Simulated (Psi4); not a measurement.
# SiNH4ClO (SMILES N[SiH](O)Cl) at PBE/6-31G(d) (spherical functions)

Aim: the vertical ionisation energy of SiNH4ClO at PBE/6-31G* (spherical functions), from 2 runs. 

Program for the calculation: Psi4 1.11.

## (1) The structure to begin with

SiNH4ClO has 8 atoms, charge 0, and is taken as a singlet. SMILES: `N[SiH](O)Cl`. Geometry: relaxed at PBE0-D4/def2-TZVP. This is one conformer, not always the lowest.

Bond lengths: N1–Si2 1.700 Å, Si2–O3 1.631 Å, Si2–Cl4 2.058 Å, N1–H5 1.006 Å, N1–H6 1.007 Å, Si2–H7 1.474 Å, O3–H8 0.960 Å. Angles: N1–Si2–O3 111.2°, N1–Si2–Cl4 104.5°, O3–Si2–Cl4 112.6°, N1–Si2–H7 117.4°, O3–Si2–H7 103.8°, Cl4–Si2–H7 107.5°, Si2–N1–H5 120.7°, Si2–N1–H6 121.4°, Si2–O3–H8 116.7°, H5–N1–H6 112.4°.

## (2) The energy at PBE/6-31G(d) (spherical functions)

clh4nosi.inp reads:

```
memory 2200 mb

molecule geom {
  N
  Si 1 R2
  O 2 R3 1 A3
  Cl 2 R4 3 A4 1 D4
  H 1 R5 2 A5 3 D5
  H 1 R6 5 A6 2 D6
  H 2 R7 3 A7 1 D7
  H 3 R8 2 A8 7 D8

  R2 = 1.699958
  R3 = 1.631159
  A3 = 111.16815
  R4 = 2.057647
  A4 = 112.62392
  D4 = -116.84752
  R5 = 1.005993
  A5 = 120.73598
  D5 = -147.44535
  R6 = 1.006997
  A6 = 112.38893
  D6 = 154.29842
  R7 = 1.474444
  A7 = 103.78735
  D7 = 127.15508
  R8 = 0.959805
  A8 = 116.72124
  D8 = 176.43377
  units angstrom
  symmetry c1
}

set {
  basis 6-31G*
  puream true
  e_convergence 1e-09
  d_convergence 1e-08
  scf_type pk
  dft_radial_points 99
  dft_spherical_points 590
}

energy_value, wavefunction = energy('pbe', return_wfn=True)
oeprop(wavefunction, 'MAYER_INDICES', 'WIBERG_LOWDIN_INDICES', 'MULLIKEN_CHARGES', title='PBE')
print_variables()
```

Command:

```console
$ psi4 -i clh4nosi.inp -o clh4nosi.out -n 1
```

clh4nosi.out:

```text
[...]
  Running in c1 symmetry.
[...]
  Nuclear repulsion =  228.759090327484358
[...]
  Multiplicity = 1
[...]
  Nalpha       = 25
  Nbeta        = 25
[...]
    Number of basis functions: 72
[...]
   @RKS iter   1:  -881.19591351095244    1.68489e-01   1.45200e-02 ADIIS/DIIS
[...]
   @RKS iter  12:  -881.65558997084020   -4.88853e-12   4.98930e-09 DIIS
[...]
    Orbital Energies [Eh]
    ---------------------
    Doubly Occupied:
       1A   -100.640257     2A    -65.459488     3A    -18.774821
       4A    -13.986461     5A     -9.157569     6A     -6.979457
       7A     -6.972939     8A     -6.972644     9A     -5.097113
      10A     -3.510784    11A     -3.508173    12A     -3.506032
      13A     -0.927101    14A     -0.787267    15A     -0.740560
      16A     -0.516454    17A     -0.460421    18A     -0.438186
      19A     -0.371433    20A     -0.350336    21A     -0.309702
      22A     -0.291544    23A     -0.273090    24A     -0.271681
      25A     -0.228483
[...]
  @RKS Final Energy:  -881.65558997084020
   => Energetics <=
    Nuclear Repulsion Energy =            228.7590903274843583
    One-Electron Energy =               -1673.0836468607233201
    Two-Electron Energy =                 628.4895871375999832
    DFT Exchange-Correlation Energy =     -65.8206205752011329
    Empirical Dispersion Energy =           0.0000000000000000
    VV10 Nonlocal Energy =                  0.0000000000000000
    Total Energy =                       -881.6555899708401967
[...]
 Multipole Moments:
 ------------------------------------------------------------------------------------
     Multipole            Electronic (a.u.)      Nuclear  (a.u.)        Total (a.u.)
 ------------------------------------------------------------------------------------
 L = 1.  Multiply by 2.5417464519 to convert [e a0] to [Debye]
 Dipole X            :          3.7093604           -4.0010597           -0.2916993
 Dipole Y            :          2.0211459           -2.3994612           -0.3783153
 Dipole Z            :          2.7241860           -3.7787573           -1.0545713
 Magnitude           :                                                    1.1577269
[...]
  Mulliken Charges: (a.u.)
   Center  Symbol    Alpha    Beta     Spin     Total
       1     N     3.91547  3.91547  0.00000 -0.83093
       2    SI     6.66606  6.66606  0.00000  0.66788
       3     O     4.31425  4.31425  0.00000 -0.62851
       4    CL     8.63403  8.63403  0.00000 -0.26807
       5     H     0.32721  0.32721  0.00000  0.34559
       6     H     0.32936  0.32936  0.00000  0.34129
       7     H     0.52829  0.52829  0.00000 -0.05658
       8     H     0.28534  0.28534  0.00000  0.42933
   Total alpha = 25.00000, Total beta = 25.00000, Total charge = -0.00000
[...]
```

Run time: 14 s. Hardware: 1 thread of AMD EPYC 7R43 (Zen 3), shared host; peak memory 1 GiB.

## (3) The doublet cation: energy and forces at UPBE/6-31G(d) (spherical functions)

clh4nosi.xyz reads:

```xyz
8
ClH4NOSi
N     -0.749800     0.885600    -0.289000
Si     0.524400    -0.226200    -0.115300
O      0.551300    -0.861300     1.386900
Cl     0.173100    -1.641600    -1.566900
H     -1.217200     0.998000    -1.172700
H     -0.806900     1.712400     0.283000
H      1.896700     0.277200    -0.308600
H     -0.279500    -1.201200     1.726700
```

run.py reads:

```python
import numpy as np
from ase.calculators.psi4 import Psi4
from ase.io import read

mol = read('clh4nosi.xyz')
calc = Psi4(atoms=mol, method='pbe', basis='6-31G*', memory='2200MB', num_threads=1, charge=1, multiplicity=2, label='clh4nosi', reference='uks')
calc.psi4.set_options({'puream': True, 'e_convergence': 1e-09, 'd_convergence': 1e-08, 'scf_type': 'pk', 'dft_radial_points': 99, 'dft_spherical_points': 590, 'maxiter': 100})
mol.calc = calc

forces = mol.get_forces()
print(f'energy: {mol.get_potential_energy():.6f} eV')
print('forces / eV A^-1')
print(np.round(forces, 5))
```

Command:

```console
$ python run.py
```

clh4nosi.dat:

```text
[...]
  Running in c1 symmetry.
[...]
  Nuclear repulsion =  228.759091773363366
[...]
  Multiplicity = 2
[...]
  Nalpha       = 25
  Nbeta        = 24
[...]
    Number of basis functions: 72
[...]
   @UKS iter   1:  -880.75780167888888    6.06601e-01   1.45807e-02 ADIIS/DIIS
[...]
   @UKS iter  19:  -881.29559649079579   -1.72804e-11   4.12715e-09 DIIS
[...]
   @S^2 Observed:                7.527590562E-01
[...]
    Orbital Energies [Eh]
    ---------------------
    Alpha Occupied:
       1A   -100.874876     2A    -65.699009     3A    -19.012917
       4A    -14.297434     5A     -9.391103     6A     -7.213837
       7A     -7.208376     8A     -7.204449     9A     -5.339133
      10A     -3.751784    11A     -3.750758    12A     -3.748006
      13A     -1.160646    14A     -1.080072    15A     -0.972889
      16A     -0.755943    17A     -0.734470    18A     -0.693253
      19A     -0.612176    20A     -0.590544    21A     -0.540454
      22A     -0.534565    23A     -0.522135    24A     -0.501951
      25A     -0.493063
    Alpha Virtual:
[...]
  @UKS Final Energy:  -881.29559649079579
   => Energetics <=
    Nuclear Repulsion Energy =            228.7590917733633660
    One-Electron Energy =               -1660.9594755115383578
    Two-Electron Energy =                 616.3779769806679951
    DFT Exchange-Correlation Energy =     -65.4731897332888622
    Empirical Dispersion Energy =           0.0000000000000000
    VV10 Nonlocal Energy =                  0.0000000000000000
    Total Energy =                       -881.2955964907957878
[...]
 Multipole Moments:
 ------------------------------------------------------------------------------------
     Multipole            Electronic (a.u.)      Nuclear  (a.u.)        Total (a.u.)
 ------------------------------------------------------------------------------------
 L = 1.  Multiply by 2.5417464519 to convert [e a0] to [Debye]
 Dipole X            :          0.0024458           -1.0728176           -1.0703718
 Dipole Y            :         -3.2179137            5.0317101            1.8137965
 Dipole Z            :         -2.6578199            3.0944870            0.4366671
 Magnitude           :                                                    2.1508677
[...]
  -Total Gradient:
     Atom            X                  Y                   Z
    ------   -----------------  -----------------  -----------------
       1        0.006020689487    -0.016521392588     0.002030075203
       2       -0.029041663004     0.036591882836     0.005891623677
       3       -0.011118149475    -0.001421147020    -0.002712379986
       4       -0.000840524872     0.001503146409     0.002336654341
       5        0.018401777000    -0.000379316943     0.015648716980
       6        0.002724877246    -0.018440170378    -0.011840514104
       7       -0.004329886905    -0.010983785503     0.002413214420
       8        0.018182837293     0.009660000916    -0.013777306854
[...]
```

The script printed:

```text
energy: -23981.274678 eV
forces / eV A^-1
[[-0.3096   0.84956 -0.10439]
 [ 1.49338 -1.88163 -0.30296]
 [ 0.57172  0.07308  0.13948]
 [ 0.04322 -0.07729 -0.12016]
 [-0.94626  0.01951 -0.80469]
 [-0.14012  0.94823  0.60886]
 [ 0.22265  0.56481 -0.12409]
 [-0.935   -0.49674  0.70846]]
```

It took 37 s on 1 thread of AMD EPYC 7R43 (Zen 3), shared host; peak memory 1.1 GiB.

## (4) Results

Level: PBE/6-31G* (spherical functions).

```
                                          quantity          value
                    singlet SiNH4ClO: total energy  -881.65559 Eh
                   singlet SiNH4ClO: dipole moment         2.94 D
                     singlet SiNH4ClO: HOMO energy       -6.22 eV
                     singlet SiNH4ClO: LUMO energy        0.54 eV
                   singlet SiNH4ClO: HOMO–LUMO gap        6.76 eV
                      doublet cation: total energy  -881.29560 Eh
doublet cation: HOMO energy (highest over α and β)      -13.29 eV
 doublet cation: LUMO energy (lowest over α and β)      -13.08 eV
                              doublet cation: ⟨S²⟩          0.753
          doublet cation: largest force on an atom     2.421 eV/Å
vertical ionisation energy (to the doublet cation)       9.796 eV
```

What this shows: The vertical ionisation energy comes to 9.80 eV (945 kJ/mol). −ε(HOMO) before ionisation, 6.22 eV, is 3.58 eV below this ionisation energy. Mulliken charges (singlet SiNH4ClO) run from -0.83 on N1 to +0.67 on Si2; they depend strongly on the basis.
